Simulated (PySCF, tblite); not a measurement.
**C6H5N2PS: geometry, infrared bands and NMR shifts**

Aim: predict the infrared bands and NMR shifts of C6H5N2PS (`CSc1ccpc(C#N)n1`).

The runs use tblite 0.8.0 and PySCF 2.14.0, with density-fitted response routines of our own; the level of theory stands in each step. All values are computed, except where a source is named. Atoms are numbered from 0 throughout.

## (1) Starting geometry

15 atoms, charge 0, multiplicity 1; geometry from: force field or distance geometry start.

Bonds of the start (Å): C0–S1 1.81, S1–C2 1.79, C2–C3 1.40, C3–C4 1.39, C4–P5 1.83, P5–C6 1.83, C6–C7 1.43, C7–N8 1.16, C6–N9 1.35, N9–C2 1.36, C0–H10 1.08, C0–H11 1.10, C0–H12 1.11, C3–H13 1.10, C4–H14 1.08.

## (2) Optimising the geometry with GFN2-xTB

What the job is given:

```
{"job": {"kind": "relax", "xc": "GFN2-xTB", "basis": "xTB"}, "charge": 0, "multiplicity": 1}
C      2.646200     0.757100    -0.170900
S      2.050000    -0.946300    -0.324700
C      0.280900    -0.709500    -0.301100
C     -0.514400    -1.851000    -0.412900
C     -1.902600    -1.843500    -0.403100
P     -2.880200    -0.294800    -0.290300
C     -1.487500     0.893000    -0.185700
C     -1.797700     2.288700    -0.063900
N     -2.058500     3.410600     0.025100
N     -0.175800     0.569500    -0.196800
H      3.728100     0.759800    -0.165600
H      2.295800     1.355600    -1.018600
H      2.284600     1.212300     0.773500
H     -0.015900    -2.828300    -0.484600
H     -2.457500    -2.765200    -0.488800
```

Run with:

```
$ OMP_NUM_THREADS=1 python probes_run.py task.json out
```

One launch serves the whole session: the jobs run in the order shown.

Output:

```text
step      E/eV     max force
  0    -732.48139    2.063
  1    -732.65020    2.376
  2    -732.65617    3.958
  3    -732.75659    0.613
  4    -732.77875    0.721
  5    -732.79936    0.453
  6    -732.80855    0.301
  7    -732.81551    0.261
  8    -732.81822    0.156
  9    -732.81965    0.093
 10    -732.82033    0.060
 11    -732.82071    0.061
 12    -732.82103    0.059
 13    -732.82153    0.103
 14    -732.82224    0.122
 15    -732.82300    0.095
 16    -732.82355    0.049
 17    -732.82388    0.042
 18    -732.82412    0.042
 19    -732.82440    0.050
 20    -732.82466    0.036
 21    -732.82482    0.024
 22    -732.82489    0.020
 23    -732.82496    0.022
 24    -732.82503    0.023
 25    -732.82509    0.017
 26    -732.82512    0.016
 27    -732.82515    0.013
 28    -732.82518    0.017
 29    -732.82522    0.019
 30    -732.82527    0.019
 31    -732.82532    0.018
 32    -732.82537    0.020
 33    -732.82542    0.018
 34    -732.82546    0.019
 35    -732.82550    0.017
 36    -732.82553    0.013
 37    -732.82555    0.014
 38    -732.82558    0.013
 39    -732.82560    0.011
 40    -732.82562    0.011
 41    -732.82564    0.013
 42    -732.82567    0.016
 43    -732.82569    0.013
 44    -732.82570    0.010
```

The steps of the relaxation: (not every step is listed)

```
step  energy from step 0 (eV)  largest force (eV/Å)
   0                   0.0000                2.0633
   1                  -0.1688                2.3764
   2                  -0.1748                3.9583
   3                  -0.2752                0.6133
   4                  -0.2974                0.7208
   5                  -0.3180                0.4526
   6                  -0.3272                0.3012
   7                  -0.3341                0.2610
   8                  -0.3368                0.1558
  11                  -0.3393                0.0606
  14                  -0.3408                0.1220
  17                  -0.3425                0.0421
  20                  -0.3433                0.0359
  23                  -0.3436                0.0224
  26                  -0.3437                0.0156
  29                  -0.3438                0.0192
  32                  -0.3440                0.0197
  35                  -0.3441                0.0175
  38                  -0.3442                0.0133
  39                  -0.3442                0.0114
  40                  -0.3442                0.0114
  41                  -0.3442                0.0130
  42                  -0.3443                0.0158
  43                  -0.3443                0.0132
  44                  -0.3443                0.0100
```

Distances of close pairs at the start and the end, largest changes first:

```
  bond  before (Å)  after (Å)  change (Å)
 C4–P5       1.835      1.750      -0.084
 P5–C6       1.833      1.761      -0.072
 C2–N9       1.362      1.314      -0.048
 S1–C2       1.785      1.751      -0.034
 C6–N9       1.351      1.322      -0.029
C0–H12       1.109      1.085      -0.024
 C3–C4       1.388      1.369      -0.019
C3–H13       1.099      1.081      -0.019
```

The end geometry stands in the next job.

## (3) Vibrational analysis with GFN2-xTB

What the job is given:

```
{"job": {"kind": "ir", "xc": "GFN2-xTB", "basis": "xTB"}, "charge": 0, "multiplicity": 1}
C      2.591610     0.785717    -0.167510
S      2.032317    -0.930364    -0.315164
C      0.296403    -0.704377    -0.305316
C     -0.519225    -1.843437    -0.404349
C     -1.885158    -1.755455    -0.403858
P     -2.799326    -0.267471    -0.283882
C     -1.425533     0.829844    -0.185304
C     -1.742160     2.206850    -0.072375
N     -2.031065     3.312791     0.018342
N     -0.138067     0.531769    -0.203603
H      3.676376     0.757190    -0.165163
H      2.220536     1.353578    -1.014683
H      2.212547     1.203413     0.759701
H     -0.029892    -2.803971    -0.482845
H     -2.463775    -2.668088    -0.482456
```

Output:

```text
mode    cm-1     km/mol
  1      60.7      3.77
  2      96.7      6.88
  3     101.2      2.26
  4     110.7      0.03
  5     135.9      3.09
  6     177.9      0.31
  7     288.6      0.83
  8     308.9      4.13
  9     332.6      5.80
 10     359.7      2.69
 11     426.0      3.56
 12     511.4      7.33
 13     550.3      3.09
 14     565.2      1.97
 15     604.3      1.78
 16     730.5      0.64
 17     738.3      5.54
 18     780.8     16.32
 19     794.1      2.87
 20     902.1     51.39
 21     909.1      0.05
 22     950.5      1.01
 23     958.2      5.13
 24    1076.8     61.55
 25    1142.4    113.46
 26    1167.7      3.82
 27    1310.9      0.96
 28    1323.9     15.42
 29    1346.5     37.51
 30    1425.7      6.98
 31    1431.6      8.33
 32    1446.2      0.71
 33    1517.2    197.29
 34    2356.4    190.97
 35    3036.4      6.69
 36    3043.1      0.51
 37    3048.7      1.80
 38    3064.2      1.11
 39    3071.5     14.14
```

The strongest bands and the atoms that carry them (share of the mass-weighted mode):

```
cm⁻¹  km/mol                                 atoms
 781    16.3           H14 43 %, H13 26 %, C3 13 %
 902    51.4    C2 22 %, C3 22 %, N9 21 %, C4 11 %
1077    61.5            C6 39 %, C2 19 %, H13 11 %
1142   113.5                      C6 39 %, C2 27 %
1324    15.4  H13 21 %, H14 20 %, C4 19 %, C2 13 %
1346    37.5    C6 39 %, N9 29 %, C3 14 %, C4 12 %
1517   197.3             C3 35 %, C4 25 %, N9 20 %
2356   191.0                      C7 60 %, N8 40 %
```

## (4) Shielding tensors: PBE0/pcSseg-1

Settings changed since step 3:

```diff
@@ -1,2 +1,2 @@
-{"job": {"kind": "ir", "xc": "GFN2-xTB", "basis": "xTB"}, "charge": 0, "multiplicity": 1}
+{"job": {"kind": "nmr", "xc": "PBE0", "basis": "pcSseg-1"}, "charge": 0, "multiplicity": 1}
 C      2.591610     0.785717    -0.167510
```

With the program's defaults for keys left out, this is: GIAO PBE0/pcSseg-1 NMR shielding, non-relativistic, gas phase.

Output:

```text
coarse grid: 14992 points
cycle   1  E = -1079.7995731077  dE =  1.761e+00  |g| = 4.820e-01  |ddm| = 4.179e+00
cycle   2  E = -1079.6434968780  dE =  1.561e-01  |g| = 9.693e-01  |ddm| = 1.346e+00
cycle   3  E = -1079.8526425575  dE = -2.091e-01  |g| = 1.463e-01  |ddm| = 9.225e-01
cycle   4  E = -1079.8563388750  dE = -3.696e-03  |g| = 7.135e-02  |ddm| = 1.762e-01
cycle   5  E = -1079.8573941062  dE = -1.055e-03  |g| = 2.039e-02  |ddm| = 7.559e-02
cycle   6  E = -1079.8574780908  dE = -8.398e-05  |g| = 7.450e-03  |ddm| = 2.490e-02
cycle   7  E = -1079.8574932002  dE = -1.511e-05  |g| = 1.978e-03  |ddm| = 1.040e-02
cycle   8  E = -1079.8574941881  dE = -9.878e-07  |g| = 7.836e-04  |ddm| = 2.974e-03
final grid: 139768 points
cycle   9  E = -1079.9178581361  dE = -2.302e-05  |g| = 1.051e-02  |ddm| = 3.733e-02
cycle  10  E = -1079.9178106484  dE =  4.749e-05  |g| = 1.679e-02  |ddm| = 2.800e-02
cycle  11  E = -1079.9178851272  dE = -7.448e-05  |g| = 2.720e-03  |ddm| = 2.044e-02
cycle  12  E = -1079.9178870899  dE = -1.963e-06  |g| = 4.971e-04  |ddm| = 3.184e-03
cycle  13  E = -1079.9178871400  dE = -5.014e-08  |g| = 2.465e-04  |ddm| = 6.713e-04
cycle  14  E = -1079.9178871528  dE = -1.274e-08  |g| = 9.570e-05  |ddm| = 2.644e-04
cycle  15  E = -1079.9178871546  dE = -1.803e-09  |g| = 3.433e-05  |ddm| = 1.061e-04
cycle  16  E = -1079.9178871549  dE = -3.026e-10  |g| = 7.781e-06  |ddm| = 3.790e-05
converged SCF energy = -1079.9178871549

GIAO shielding tensors (ppm)
atom      isotropic    diamagn.    paramagn.     s11        s22        s33       span
  0 C      166.523     250.592     -84.069    158.913    162.085    178.572     19.659
  1 S      421.997    1057.127    -635.130    223.673    367.993    674.327    450.654
  2 C       15.775     257.267    -241.492    -47.647    -35.120    130.091    177.738
  3 C       58.579     253.265    -194.686    -47.086     48.718    174.104    221.189
  4 C       16.844     261.235    -244.391   -146.040     15.195    181.377    327.417
  5 P       97.902     964.288    -866.386   -170.560    -82.489    546.755    717.315
  6 C       12.376     256.887    -244.511   -167.380     62.445    142.064    309.444
  7 C       62.736     257.879    -195.143    -56.245    -45.306    289.759    346.003
  8 N      -56.703     340.300    -397.003   -191.548   -189.190    210.629    402.177
  9 N      -98.036     335.882    -433.918   -449.723   -144.326    299.940    749.663
 10 H       29.518      27.954       1.564     24.403     26.871     37.280     12.877
 11 H       28.932      30.720      -1.788     24.252     26.364     36.179     11.928
 12 H       28.935      31.190      -2.255     24.259     26.358     36.188     11.929
 13 H       23.982      31.016      -7.035     19.412     23.188     29.345      9.933
 14 H       22.426      28.254      -5.828     19.962     20.719     26.598      6.637
```

Wall time 44 s (1 thread of Arm Neoverse V1, shared host); peak memory 0.99 GiB.

Shifts follow as δ = σ(reference) − σ, with reference shieldings (ppm) from runs at the same level and on the same kind of geometry: 1H TMS 31.72, 13C TMS 186.9, 15N NH3 267.7, 31P H3PO4 318.4, 33S CS2 504. The references are single molecules in the gas phase, so shifts against H2O, NH3 or PH3 are not on the usual liquid scales. Atoms listed in one row are averaged.

| atoms | environment | σ (ppm) | δ (ppm) | δ scaled to CDCl3 |
| --- | --- | --- | --- | --- |
| C6 | substituted aromatic carbon next to a ring nitrogen | 12.4 | 174.5 | 168.4 |
| C2 | aromatic carbon bearing sulfur | 15.8 | 171.2 | 160.7 |
| C4 | aromatic CH | 16.8 | 170.1 | 164.1 |
| C3 | aromatic CH | 58.6 | 128.3 | 123.4 |
| C7 | nitrile carbon | 62.7 | 124.2 | 119.3 |
| C0 | methyl carbon bonded to S | 166.5 | 20.4 | 13.6 |
| H14 | hydrogen on an aromatic CH | 22.43 | 9.29 | 8.86 |
| H13 | hydrogen on an aromatic CH | 23.98 | 7.74 | 7.40 |
| H10, H11, H12 | hydrogen on a methyl carbon bonded to S | 29.13 | 2.59 | 2.55 |
| S1 | sulfide sulfur | 422 | 82 | – |
| P5 | phosphorus bonded to 2 C, in a 6-membered ring | 97.9 | 220.5 | – |
| N9 | pyridine-type ring nitrogen | -98.0 | 365.8 | – |
| N8 | nitrile nitrogen | -56.7 | 324.4 | – |

The scaled column applies a straight-line fit of computed shieldings to shifts measured in CDCl3, with any fitted terms for Cl, Br or S neighbours (root-mean-square error 0.16 ppm for H, 1.9 ppm for C).

The run also stored atomic charges by several schemes (e):

```csv
atoms,Mulliken,IAO,Hirshfeld,ESP fit
C0,-0.35,-0.50,-0.11,-0.36
S1,0.08,0.19,0.05,-0.17
C2,-0.01,0.03,0.06,0.55
C3,0.02,-0.16,-0.04,-0.61
C4,-0.35,-0.34,-0.08,0.17
P5,0.53,0.36,0.12,-0.17
C6,-0.19,-0.12,0.01,0.30
C7,0.16,0.14,0.06,0.29
N8,-0.23,-0.22,-0.20,-0.41
N9,-0.43,-0.27,-0.13,-0.43
```

Mayer bond orders: C0–S1 1.00, S1–C2 1.08, C2–C3 1.24, C3–C4 1.54, C4–P5 1.22, P5–C6 1.27, C6–C7 1.01, C7–N8 3.02, C6–N9 1.43, N9–C2 1.45.

Ring of atoms C2, C3, C4, P5, C6, N9: NICS(0) -5.5, NICS(1) -9.2, NICS(1)zz -20.6 ppm.

## (5) What came out

| quantity | value |
| --- | --- |
| strongest single infrared mode (GFN2-xTB) | 1517 cm⁻¹, 197 km/mol |
| zero-point energy (GFN2-xTB) | 60.3 kcal/mol |
| 13C shifts against TMS (PBE0/pcSseg-1) | 174.5, 171.2, 170.1, 128.3, 124.2, 20.4 ppm |
| 1H shifts against TMS (PBE0/pcSseg-1, means over atoms taken as alike) | 9.29, 7.74, 2.59 ppm |
| 33S shifts against CS2 (PBE0/pcSseg-1) | 82 ppm |
| 31P shifts against H3PO4 (PBE0/pcSseg-1) | 220.5 ppm |
| 15N shifts against NH3 (PBE0/pcSseg-1) | 365.8, 324.4 ppm |

Over 44 steps the energy fell by 0.344 eV; of the bonded pairs, C4–P5 changed most, 1.835 to 1.750 Å. No mode is imaginary among the 39: a minimum at this level. The strongest single mode, at 1517 cm⁻¹, is spread over several atoms, C3, C4, N9 among them. GFN2-xTB is a fitted tight-binding method: band positions and strengths are rough. Its intensities can rank the bands wrongly. NICS(1)zz of -21 ppm above the planar ring from C2 marks a diatropic (aromatic) ring current.
